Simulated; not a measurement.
# TlB8: from a guess to a relaxed structure, part 3 of 4

The task: take a trial cell of TlB8 to zero force and stress.

DFT PBE, scalar-relativistic, plane waves, PAW.

## 4. Final relaxation

The end of the coarse run is made exact in the group found at a tolerance of 0.06 Å and reduced to its primitive cell.

input.yaml

```yaml
crystal:
  lattice:
    - [5.3619563356, 0.0, 0.0]
    - [-2.6809781678, 4.6435904006, 0.0]
    - [0.0, 0.0, 3.8930568485]
  atoms:
    - { symbol: Tl, position: [0.0, 0.0, 0.5] }
    - { symbol: B, position: [0.5, 0.0, 0.5] }
    - { symbol: B, position: [0.0, 0.5, 0.5] }
    - { symbol: B, position: [0.5, 0.5, 0.5] }
    - { symbol: B, position: [0.3333333333, 0.6666666667, 0.2555544691] }
    - { symbol: B, position: [0.3333333333, 0.6666666667, 0.7444455309] }
    - { symbol: B, position: [0.6666666667, 0.3333333333, 0.7444455309] }
    - { symbol: B, position: [0.6666666667, 0.3333333333, 0.2555544691] }
    - { symbol: B, position: [0.0, 0.0, 0.0] }
basis:
  ecutwfc: 420
kpoints:
  mp_grid: { grid: [12, 12, 10] }
hamiltonian:
  xc: pbe
scf:
  occupations: { method: gaussian, width: 0.1 }
output:
  forces: true
  stress: true
  eigenvalues: true
  write_density: true
  write_potential: true
  elf: true
  volumetric_format: npy
relax:
  adjacent_minimum: "off"
  f_tol: 0.01
  max_steps: 80
  cell: { stress_tol: 0.05 }
```

On the command line:

```
dft run input.yaml --threads 1 --pin off --max-ram 2560MiB --backend cpu --events-out ev --progress --plain --runs-dir out
```

The log of the run:

```text
Warning: RAYON_NUM_THREADS=1 ignored (pool sized by the plan → 1); use --threads N
Engine: dft, aarch64-unknown-linux-gnu
Pseudopotentials: kind: paw
Pseudopotential: Tl, paw, valence charge 13, recommended cutoff 420 eV (normal), Tl.paw
Pseudopotential: B, paw, valence charge 3, recommended cutoff 420 eV (normal), B.paw
Functional definition: PBE
  parameter kappa = 0.804
  parameter beta = 0.06672455060314922
  exchange = pbe_x(kappa = kappa, mu = beta*pi^2/3)
  correlation = pbe_c(beta = beta)
Crystal: 9 atoms, lattice volume = 96.932 Å³
Basis set: ecut = 420 eV, 1867 PW (Γ), exchange–correlation on 72×72×54 points (8 copies of the dense FFT grid, shifted against one another)
Bands: 28, of which v1, the nominal top of the filled ones, is band 19 counted from 1 (18 counted from 0)
Symmetry: 24 space group operations
Space group: P6/mmm (ITA 191), of the structure as read, at distance tolerance 4.6e-5 Å
k-points: 114 of 1440
Non-local potential: Tl, projectors of the file, l = 0: 2, l = 1: 2, l = 2: 2, l = 3: 1
Non-local potential: B, projectors of the file, l = 0: 2, l = 1: 2, l = 2: 1
PAW form: soft (Blöchl's): semilocal exchange-correlation on the pseudo side does not see the compensation charge
PAW one-centre angular grid: Tl, 590 points (default); XC on 64 Gauss nodes
PAW one-centre angular grid: B, 110 points (default); XC on 64 Gauss nodes
Initial density: superposition of atomic densities (neutral atoms: chi_scale 0, normalization atom), corrected by the library's trained network
Initial wavefunctions: pseudopotential atomic-orbital guess
Functional: x = pbe(κ = 0.804, μ = 0.2195149727645171), c = pbe(β = 0.06672455060314922)
SCF iter   1: F=—  HF=-12679.864795 eV  |F-HF|=—  |Δ(HF+E_count)|=         —  Δρ=1.72e-2  dr2=9.56e-1  ethr=1.77e-3  ⟨swp⟩=7.2  Hψ=16524  notcnv=0  defer=19
preconditioner: auto → Kerker (q_TF=auto, 2.324 Å⁻¹)  [metal: Δε(μ)=0.030 eV  Ē_g=10.841 eV  σ=0.100 eV  W_gap=0.16  n_scr=20 (ndim 8)  ℏωp=22.9 eV  f_vac=0.000  D(μ)=2.27/eV (n_scr^D=8)]
SCF iter   2: F=—  HF=-12679.692521 eV  |F-HF|=—  |Δ(HF+E_count)|=   1.72e-1  Δρ=5.86e-3  dr2=1.11e-1  ethr=1.77e-3  ⟨swp⟩=2.1  Hψ=4808  notcnv=0  defer=102
SCF iter   3: F=—  HF=-12679.670635 eV  |F-HF|=—  |Δ(HF+E_count)|=   2.19e-2  Δρ=2.36e-3  dr2=7.10e-3  ethr=3.00e-4  ⟨swp⟩=1.6  Hψ=3229  notcnv=0  defer=170
SCF iter   4: F=—  HF=-12679.669105 eV  |F-HF|=—  |Δ(HF+E_count)|=   1.53e-3  Δρ=3.92e-4  dr2=2.25e-4  ethr=1.92e-5  ⟨swp⟩=2.2  Hψ=5237  notcnv=0  defer=174
SCF iter   5: F=—  HF=-12679.669095 eV  |F-HF|=—  |Δ(HF+E_count)|=   9.49e-6  Δρ=8.13e-5  dr2=5.72e-6  ethr=6.08e-7  ⟨swp⟩=2.7  Hψ=4914  notcnv=0  defer=174
SCF iter   6: F=—  HF=-12679.669134 eV  |F-HF|=—  |Δ(HF+E_count)|=   3.91e-5  Δρ=1.69e-5  dr2=2.56e-7  ethr=1.55e-8  ⟨swp⟩=2.2  Hψ=5194  notcnv=0  defer=217
SCF iter   7: F=-12679.669135 eV  HF=-12679.669135 eV  |F-HF|=4.85e-9  |Δ(HF+E_count)|=   1.74e-7  Δρ=3.62e-6  dr2=1.53e-8  ethr=2.70e-10  ⟨swp⟩=15.0  Hψ=23120  notcnv=0
SCF 1 converged in 7 iterations: F = -12679.669135 eV  dr2 = 1.53e-8
relax step   1: F+E_penalty+E_count = -12679.66913457 eV  Δ(F+E_penalty+E_count) = +0.000e0 eV  max|allowed force component| = 8.162e-2 eV/Å  Δτ_max = 0.0000 Å  P = +0.358 GPa  Ω = 96.932 Å³  (7 SCF iters, dr2 threshold 1.00e-7 eV, accepted)
Crystal: 9 atoms, lattice volume = 97.654 Å³
Initial density: handed on by an earlier stage of this run
Initial wavefunctions: those handed on with the density
iter 1 solved again at ethr=2.97e-5 eV; its pass at ethr=3.10e-3 eV (dr2=1.10e-2 eV) is discarded
SCF iter   1: F=—  HF=-12679.678162 eV  |F-HF|=—  |Δ(HF+E_count)|=         —  Δρ=1.88e-3  dr2=1.09e-2  ethr=2.97e-5  ⟨swp⟩=1.7  Hψ=17469  notcnv=0
preconditioner: auto → Kerker (q_TF=auto, 2.321 Å⁻¹)  [metal: Δε(μ)=0.006 eV  Ē_g=10.817 eV  σ=0.100 eV  W_gap=0.03  n_scr=20 (ndim 8)  ℏωp=22.9 eV  f_vac=0.000  D(μ)=3.19/eV (n_scr^D=26)]
SCF iter   2: F=—  HF=-12679.676323 eV  |F-HF|=—  |Δ(HF+E_count)|=   1.84e-3  Δρ=6.42e-4  dr2=1.25e-3  ethr=2.95e-5  ⟨swp⟩=1.1  Hψ=3214  notcnv=0
SCF iter   3: F=—  HF=-12679.676078 eV  |F-HF|=—  |Δ(HF+E_count)|=   2.45e-4  Δρ=2.73e-4  dr2=1.32e-4  ethr=3.36e-6  ⟨swp⟩=1.2  Hψ=3242  notcnv=0
SCF iter   4: F=—  HF=-12679.676090 eV  |F-HF|=—  |Δ(HF+E_count)|=   1.28e-5  Δρ=6.46e-5  dr2=4.56e-6  ethr=3.56e-7  ⟨swp⟩=2.4  Hψ=4750  notcnv=0
SCF iter   5: F=-12679.676091 eV  HF=-12679.676090 eV  |F-HF|=1.81e-7  |Δ(HF+E_count)|=   1.41e-8  Δρ=1.81e-5  dr2=2.64e-7  ethr=2.43e-9  ⟨swp⟩=12.8  Hψ=24702  notcnv=0
SCF 2 converged in 5 iterations: F = -12679.676091 eV  dr2 = 2.64e-7
  Residual-converged pass: ⟨swp⟩=1.1  Hψ=3654  notcnv=0  max |occ|·‖R‖ = 7.1e-9 eV (tolerance 1.0e-8 eV)  dr2=2.64e-7  dr2_onsite=5.67e-9  max |Δocc| = 4.5e-10
relax step   2: F+E_penalty+E_count = -12679.67609054 eV  Δ(F+E_penalty+E_count) = -6.956e-3 eV  max|allowed force component| = 7.908e-2 eV/Å  Δτ_max = 0.0028 Å  P = -0.178 GPa  Ω = 97.654 Å³  energy of the carried Pulay correction = -8.791e-4 eV  (5 SCF iters, dr2 threshold 9.00e-7 eV, accepted)
Crystal: 9 atoms, lattice volume = 97.696 Å³
iter 1 solved again at ethr=3.09e-7 eV; its pass at ethr=3.10e-3 eV (dr2=1.14e-4 eV) is discarded
SCF iter   1: F=—  HF=-12679.676517 eV  |F-HF|=—  |Δ(HF+E_count)|=         —  Δρ=2.97e-4  dr2=1.28e-4  ethr=3.09e-7  ⟨swp⟩=2.1  Hψ=16862  notcnv=0
preconditioner: auto → Kerker (q_TF=auto, 2.321 Å⁻¹)  [metal: Δε(μ)=0.005 eV  Ē_g=10.814 eV  σ=0.100 eV  W_gap=0.03  n_scr=20 (ndim 8)  ℏωp=22.9 eV  f_vac=0.000  D(μ)=3.27/eV (n_scr^D=26)]
SCF iter   2: F=—  HF=-12679.676528 eV  |F-HF|=—  |Δ(HF+E_count)|=   1.18e-5  Δρ=1.46e-4  dr2=2.43e-5  ethr=3.09e-7  ⟨swp⟩=1.1  Hψ=3233  notcnv=0
SCF iter   3: F=—  HF=-12679.676521 eV  |F-HF|=—  |Δ(HF+E_count)|=   6.93e-6  Δρ=3.52e-5  dr2=1.54e-6  ethr=6.56e-8  ⟨swp⟩=2.2  Hψ=4507  notcnv=0
SCF iter   4: F=-12679.676521 eV  HF=-12679.676521 eV  |F-HF|=1.66e-8  |Δ(HF+E_count)|=   2.80e-7  Δρ=5.98e-6  dr2=3.37e-8  ethr=1.25e-9  ⟨swp⟩=11.5  Hψ=22782  notcnv=0
SCF 3 converged in 4 iterations: F = -12679.676521 eV  dr2 = 3.37e-8
relax step   3: F+E_penalty+E_count = -12679.67652118 eV  Δ(F+E_penalty+E_count) = -4.306e-4 eV  max|allowed force component| = 5.546e-2 eV/Å  Δτ_max = 0.0017 Å  P = -0.122 GPa  Ω = 97.696 Å³  energy of the carried Pulay correction = -9.297e-4 eV  (4 SCF iters, dr2 threshold 4.63e-7 eV, accepted)
iter 1 solved again at ethr=8.59e-7 eV; its pass at ethr=3.10e-3 eV (dr2=3.18e-4 eV) is discarded
SCF iter   1: F=—  HF=-12679.676990 eV  |F-HF|=—  |Δ(HF+E_count)|=         —  Δρ=4.89e-4  dr2=3.39e-4  ethr=8.59e-7  ⟨swp⟩=1.8  Hψ=14853  notcnv=0
preconditioner: auto → Kerker (q_TF=auto, 2.321 Å⁻¹)  [metal: Δε(μ)=0.010 eV  Ē_g=10.820 eV  σ=0.100 eV  W_gap=0.06  n_scr=20 (ndim 8)  ℏωp=22.9 eV  f_vac=0.000  D(μ)=3.23/eV (n_scr^D=26)]
SCF iter   2: F=—  HF=-12679.676916 eV  |F-HF|=—  |Δ(HF+E_count)|=   7.42e-5  Δρ=2.68e-4  dr2=9.57e-5  ethr=8.59e-7  ⟨swp⟩=1.0  Hψ=3192  notcnv=0
SCF iter   3: F=—  HF=-12679.676920 eV  |F-HF|=—  |Δ(HF+E_count)|=   3.65e-6  Δρ=2.32e-5  dr2=9.75e-7  ethr=2.59e-7  ⟨swp⟩=2.1  Hψ=4390  notcnv=0
SCF iter   4: F=-12679.676920 eV  HF=-12679.676919 eV  |F-HF|=1.20e-8  |Δ(HF+E_count)|=   1.87e-7  Δρ=6.75e-6  dr2=2.92e-8  ethr=5.19e-10  ⟨swp⟩=11.2  Hψ=22932  notcnv=0
SCF 4 converged in 4 iterations: F = -12679.676920 eV  dr2 = 2.92e-8
relax step   4: F+E_penalty+E_count = -12679.67691951 eV  Δ(F+E_penalty+E_count) = -3.983e-4 eV  max|allowed force component| = 8.632e-3 eV/Å  Δτ_max = 0.0031 Å  P = -0.005 GPa  Ω = 97.696 Å³  energy of the carried Pulay correction = -9.298e-4 eV  (4 SCF iters, dr2 threshold 1.92e-7 eV, accepted)
Crystal: 9 atoms, lattice volume = 97.692 Å³
iter 1 solved again at ethr=1.47e-7 eV; its pass at ethr=3.10e-3 eV (dr2=5.43e-5 eV) is discarded
SCF iter   1: F=—  HF=-12679.676928 eV  |F-HF|=—  |Δ(HF+E_count)|=         —  Δρ=1.57e-4  dr2=5.62e-5  ethr=1.47e-7  ⟨swp⟩=2.1  Hψ=15750  notcnv=0
preconditioner: auto → Kerker (q_TF=auto, 2.321 Å⁻¹)  [metal: Δε(μ)=0.010 eV  Ē_g=10.820 eV  σ=0.100 eV  W_gap=0.06  n_scr=20 (ndim 8)  ℏωp=22.9 eV  f_vac=0.000  D(μ)=3.24/eV (n_scr^D=26)]
SCF iter   2: F=—  HF=-12679.676958 eV  |F-HF|=—  |Δ(HF+E_count)|=   2.93e-5  Δρ=6.44e-5  dr2=7.42e-6  ethr=1.47e-7  ⟨swp⟩=1.1  Hψ=3231  notcnv=0
SCF iter   3: F=—  HF=-12679.676952 eV  |F-HF|=—  |Δ(HF+E_count)|=   5.95e-6  Δρ=1.94e-5  dr2=5.89e-7  ethr=2.01e-8  ⟨swp⟩=2.1  Hψ=4017  notcnv=0
SCF iter   4: F=-12679.676951 eV  HF=-12679.676951 eV  |F-HF|=4.78e-9  |Δ(HF+E_count)|=   2.10e-7  Δρ=3.35e-6  dr2=1.09e-8  ethr=8.09e-11  ⟨swp⟩=8.5  Hψ=22633  notcnv=0
SCF 5 converged in 4 iterations: F = -12679.676951 eV  dr2 = 1.09e-8
relax step   5: F+E_penalty+E_count = -12679.67695139 eV  Δ(F+E_penalty+E_count) = -3.188e-5 eV  max|allowed force component| = 5.668e-4 eV/Å  Δτ_max = 0.0007 Å  P = +0.002 GPa  Ω = 97.692 Å³  energy of the carried Pulay correction = -9.248e-4 eV  (4 SCF iters, dr2 threshold 2.99e-8 eV, accepted)
Basis set: ecut = 420 eV, 1867 PW (Γ), exchange–correlation on 80×80×54 points (8 copies of the dense FFT grid, shifted against one another)
Initial wavefunctions: pseudopotential atomic-orbital guess (no wavefunctions were taken with the density)
iter 1 solved again at ethr=2.12e-7 eV; its pass at ethr=3.10e-3 eV (dr2=7.85e-5 eV) is discarded
SCF iter   1: F=—  HF=-12679.677955 eV  |F-HF|=—  |Δ(HF+E_count)|=         —  Δρ=2.49e-5  dr2=7.55e-8  ethr=2.12e-7  ⟨swp⟩=3.6  Hψ=25010  notcnv=0
preconditioner: auto → Kerker (q_TF=auto, 2.321 Å⁻¹)  [metal: Δε(μ)=0.009 eV  Ē_g=10.820 eV  σ=0.100 eV  W_gap=0.05  n_scr=20 (ndim 8)  ℏωp=22.9 eV  f_vac=0.000  D(μ)=3.23/eV (n_scr^D=26)]
SCF iter   2: F=—  HF=-12679.677953 eV  |F-HF|=—  |Δ(HF+E_count)|=   1.85e-6  Δρ=1.34e-5  dr2=1.99e-8  ethr=2.04e-10  ⟨swp⟩=2.4  Hψ=5601  notcnv=0
SCF iter   3: F=—  HF=-12679.677954 eV  |F-HF|=—  |Δ(HF+E_count)|=   2.16e-7  Δρ=1.07e-6  dr2=3.89e-10  ethr=5.39e-11  ⟨swp⟩=2.0  Hψ=5251  notcnv=0
SCF iter   4: F=-12679.677954 eV  HF=-12679.677954 eV  |F-HF|=1.82e-12  |Δ(HF+E_count)|=  6.55e-10  Δρ=2.27e-7  dr2=4.43e-11  ethr=1.00e-12  ⟨swp⟩=9.6  Hψ=18237  notcnv=0
SCF 6 converged in 4 iterations: F = -12679.677954 eV  dr2 = 4.43e-11
relax step   6: F+E_penalty+E_count = -12679.67795370 eV  Δ(F+E_penalty+E_count) = -1.002e-3 eV  max|allowed force component| = 4.741e-4 eV/Å  Δτ_max = 0.0000 Å  P = +0.015 GPa  Ω = 97.692 Å³  stress off target by 2.10e-2 GPa  SCF on the basis re-selected at this cell (its energy is not comparable with the rows above)  (4 SCF iters)
basis re-selected at this cell: Δ(F+E_penalty+E_count) = -1.002e-3 eV, ΔP = +0.013 GPa vs the last step (what re-selecting the basis moved, of the pressure what is left beyond the Pulay correction that the steps carried, after the strain that the cell walked since its last selection, with what the two solves' SCF thresholds leave and, on support functions, any second-order correction that the steps lacked; it is no measure of the basis error at this ecutwfc). The dense FFT grid was sized anew with the basis: this SCF ran on 40×40×27 points, the steps before it on 36×36×27, so part of this shift can come from that change (see relax.cell in the input reference). This SCF's stress stands 2.10e-2 GPa from its target on what of the cell is left free (relax.cell.stress_tol is 5.00e-2 GPa) and its largest allowed force component is 4.74e-4 eV/Å (relax.f_tol is 1.00e-2 eV/Å): within both
SCF converged after 4 iterations
Free energy (F): -12679.677954 eV
Harris-Foulkes:  -12679.677954 eV  (|F-HF|=1.82e-12)
Internal energy: -12679.661794 eV  (E = F + TS)
E sigma→0 (E₀):  -12679.669874 eV
Entropy (-TS):   -0.016160 eV (-1.796 meV/atom)
Fermi energy:    8.050855 eV
--- Per-component energies (eV) ---
  E_band       = 26.850889
  E_kinetic    = 697.466996
  E_local      = -1288.164576  (includes V_loc(G=0)·N_el)
  E_nonlocal   = 414.068756
  E_hartree    = 466.901439
  E_xc         = -478.697207
  E_vxc        = -435.704369  (∫ρ·V_xc dr)
  E_paw        = -10792.800054  (= ΣΔE_a)
  E_vpaw       = -294.618783  (= ΣTr[D̂ρ^β])
  E_aug_tail   = 0.000010  (compensation charges beyond the density's cutoff)
  E_ewald      = -1698.437158
  E_smearing   = -0.016160  (= −TS)
  E_closure    = -0.000000  (closes the sum)
  Σ components = -12679.677954   (vs F -12679.677954, Δ=0.00e0)
--- Forces (eV/Å), atoms counted from 1 ---
  atom   1  Tl     0.00000000    -0.00000000     0.00000000
  atom   2  B      0.00000000     0.00000000     0.00000000
  atom   3  B     -0.00000000     0.00000000     0.00000000
  atom   4  B      0.00000000    -0.00000000     0.00000000
  atom   5  B      0.00000000    -0.00000000    -0.00047414
  atom   6  B     -0.00000000    -0.00000000     0.00047414
  atom   7  B     -0.00000000     0.00000000     0.00047414
  atom   8  B      0.00000000     0.00000000    -0.00047414
  atom   9  B      0.00000000     0.00000000     0.00000000
  max |Σ_I F_I| component: 1.39e-17 eV/Å
--- Stress (GPa, compression-positive) ---
        0.020973       0.000000      -0.000000
        0.000000       0.020973       0.000000
       -0.000000       0.000000       0.004437
  P = ⅓ Tr σ = 0.0155 GPa (0.155 kbar)
--- Band table (eV; the first three rows and the last of 114) ---
  k-point 0: bands = ["-5.9664", "-5.5596", "-4.2492", "-4.2492", "-4.2289", "-4.2289", "-2.6071", "0.5074", "1.2132", "1.2132", "2.4520", "2.4520", "3.7235", "4.0832", "5.3124", "6.7527", "7.1993", "7.1993", "7.8827", "7.8827", "9.8964", "10.7822", "10.7822", "11.5056", "12.1774", "12.9713", "12.9713", "14.9480"]
  k-point 1: bands = ["-5.9325", "-5.5184", "-4.2722", "-4.2722", "-4.2262", "-4.2262", "-2.5808", "0.5280", "1.2647", "1.2647", "2.5241", "2.5241", "2.5930", "5.0582", "5.1765", "6.3911", "6.9787", "6.9787", "7.9584", "7.9584", "10.3192", "10.5808", "10.5808", "12.1748", "12.1908", "12.8632", "12.8632", "15.2463"]
  k-point 2: bands = ["-5.8525", "-5.3885", "-4.3313", "-4.3313", "-4.2190", "-4.2190", "-2.5096", "0.5246", "1.4109", "1.4109", "1.5413", "2.7210", "2.7210", "4.5089", "4.8568", "6.4380", "6.4380", "7.1817", "8.1544", "8.1544", "10.0687", "10.0687", "11.3795", "12.2260", "12.6786", "12.6786", "13.4764", "15.9852"]
  k-point 113: bands = ["-5.6330", "-4.5040", "-4.5040", "-4.3984", "-4.3984", "-3.3598", "-3.3598", "-1.3387", "0.8777", "1.1933", "1.1933", "3.0450", "3.0450", "3.3775", "5.5152", "5.9986", "7.6552", "7.6552", "9.9725", "9.9725", "10.4223", "10.5089", "10.5089", "11.3569", "12.6994", "12.6994", "13.5332", "13.5332"]
--- Relaxed structure (5 steps of the walk, 5 accepted, 1 SCFs on fresh bases) ---
  F+E_penalty+E_count = -12679.67795370 eV   max|allowed force component| = 4.741e-4 eV/Å   (the final SCF, on the basis selected at the relaxed cell)
  cell:  # Å, volume = 97.6917 Å³
    - [5.392938021952502, 6.931516513766258e-34, -4.496118819740276e-34]
    - [-2.696469010976251, 4.670421328045867, 1.7762278420891275e-19]
    - [-3.2644141554585346e-34, 1.4891399474507144e-19, 3.878610334422846]
  atoms:
    - { symbol: Tl, position: [-5.717604522399606e-35, -2.1064858766735392e-35, 0.5] }
    - { symbol: B, position: [0.5, -6.018531076210112e-36, 0.5] }
    - { symbol: B, position: [-2.776354673773362e-17, 0.49999999999999994, 0.5] }
    - { symbol: B, position: [0.5, 0.49999999999999994, 0.5] }
    - { symbol: B, position: [0.3333333333333333, 0.6666666666666667, 0.25766871741012276] }
    - { symbol: B, position: [0.3333333333333333, 0.6666666666666667, 0.7423312825898771] }
    - { symbol: B, position: [0.6666666666666667, 0.3333333333333333, 0.7423312825898771] }
    - { symbol: B, position: [0.6666666666666667, 0.3333333333333333, 0.25766871741012276] }
    - { symbol: B, position: [1.061055741771096e-34, 1.5169103725922878e-35, 3.7132848373491687e-20] }
```

Run time: 3.9 min. Hardware: 1 thread of Arm Neoverse N1, shared host; peak memory 0.53 GiB.

The steps of the relaxation:

```
step  E - E(step 1) (eV/cell)  largest force component (eV/Å)  pressure (GPa)  volume (Å³)
   1                   0.0000                          0.0816            0.36        96.93
   2                  -0.0070                          0.0791           -0.18        97.65
   3                  -0.0074                          0.0555           -0.12        97.70
   4                  -0.0078                          0.0086            0.00        97.70
   5                  -0.0078                          0.0006            0.00        97.69
   6                  -0.0088                          0.0005            0.02        97.69
```

Step 1 is the start. Step 6 repeats the geometry before it on a plane-wave basis chosen anew for that cell, so its energy need not be comparable with the rows above.

|  | before | after | change |
| --- | --- | --- | --- |
| a (Å) | 5.362 | 5.393 | +0.6 % |
| b (Å) | 5.362 | 5.393 | +0.6 % |
| c (Å) | 3.893 | 3.879 | -0.4 % |
| volume (Å³/atom) | 10.77 | 10.85 | +0.8 % |
| shortest distance (Å) | 1.817 | 1.819 | +0.1 % |
| space group (0.01 Å) | P6/mmm | P6/mmm | same |

Forces and stress were held to the start's 24 operations: a distortion of lower symmetry was not tested.

Density in a lattice plane of the grid's cell (edges 5.39 and 5.39 Å, at 0.500 of the third edge), which holds Tl and B.

Ten even steps from ' ' (0.16 e/Å³) to '@' (9.12 e/Å³):
```
##++::..                                ..--++##
--::..                                  ..::====
..                                      ....::::
                                                
                                                
                                                
                                                
                                                
                                                
                                                
                                                
                                                
                                                
                                                
                                                
                                                
..::::....                                      
--====::..                                  ..::
####++--..                                ..::++
@@%%++::..                              ..::++%%
```
Columns run along the first of these edges and rows up along the second, over one cell in 24 and 20 even steps from the bottom left corner. Atoms in the plane (fractional): Tl at (1.00, 1.00), B at (0.50, 1.00), B at (0.00, 0.50), B at (0.50, 0.50).

ELF in the same plane.

Values, 12 rows by 12 columns:
```
0.09 0.36 0.28 0.20 0.43 0.38 0.36 0.40 0.18 0.27 0.37 0.09
0.39 0.28 0.16 0.32 0.66 0.77 0.65 0.32 0.14 0.27 0.40 0.37
0.22 0.20 0.32 0.45 0.58 0.58 0.46 0.32 0.19 0.21 0.27 0.27
0.28 0.43 0.66 0.58 0.50 0.58 0.66 0.43 0.27 0.19 0.14 0.18
0.07 0.38 0.77 0.58 0.58 0.76 0.38 0.09 0.43 0.32 0.32 0.40
0.01 0.36 0.65 0.46 0.66 0.38 0.01 0.38 0.66 0.46 0.65 0.36
0.07 0.40 0.32 0.32 0.43 0.09 0.38 0.76 0.58 0.58 0.77 0.38
0.28 0.18 0.14 0.19 0.27 0.43 0.66 0.58 0.50 0.58 0.66 0.43
0.22 0.27 0.27 0.21 0.19 0.32 0.46 0.58 0.58 0.45 0.32 0.20
0.39 0.37 0.40 0.27 0.14 0.32 0.65 0.77 0.66 0.32 0.16 0.28
0.09 0.09 0.37 0.27 0.18 0.40 0.36 0.38 0.43 0.20 0.28 0.36
0.01 0.09 0.39 0.22 0.28 0.07 0.01 0.07 0.28 0.22 0.39 0.09
```
Columns run along the first of these edges and rows up along the second, over one cell in 12 and 12 even steps from the bottom left corner. Atoms in the plane (fractional): Tl at (1.00, 1.00), B at (0.50, 1.00), B at (0.00, 0.50), B at (0.50, 0.50).

Both are smooth fields of the valence electrons: close to the nuclei they are not physical.

Maxima of ELF outside the ion cores: 0.95 on the B–B line, 1.0 Å from B; 0.89 in the shell around B, 0.6 Å from B.

(Part 3 of 4 ends here.)
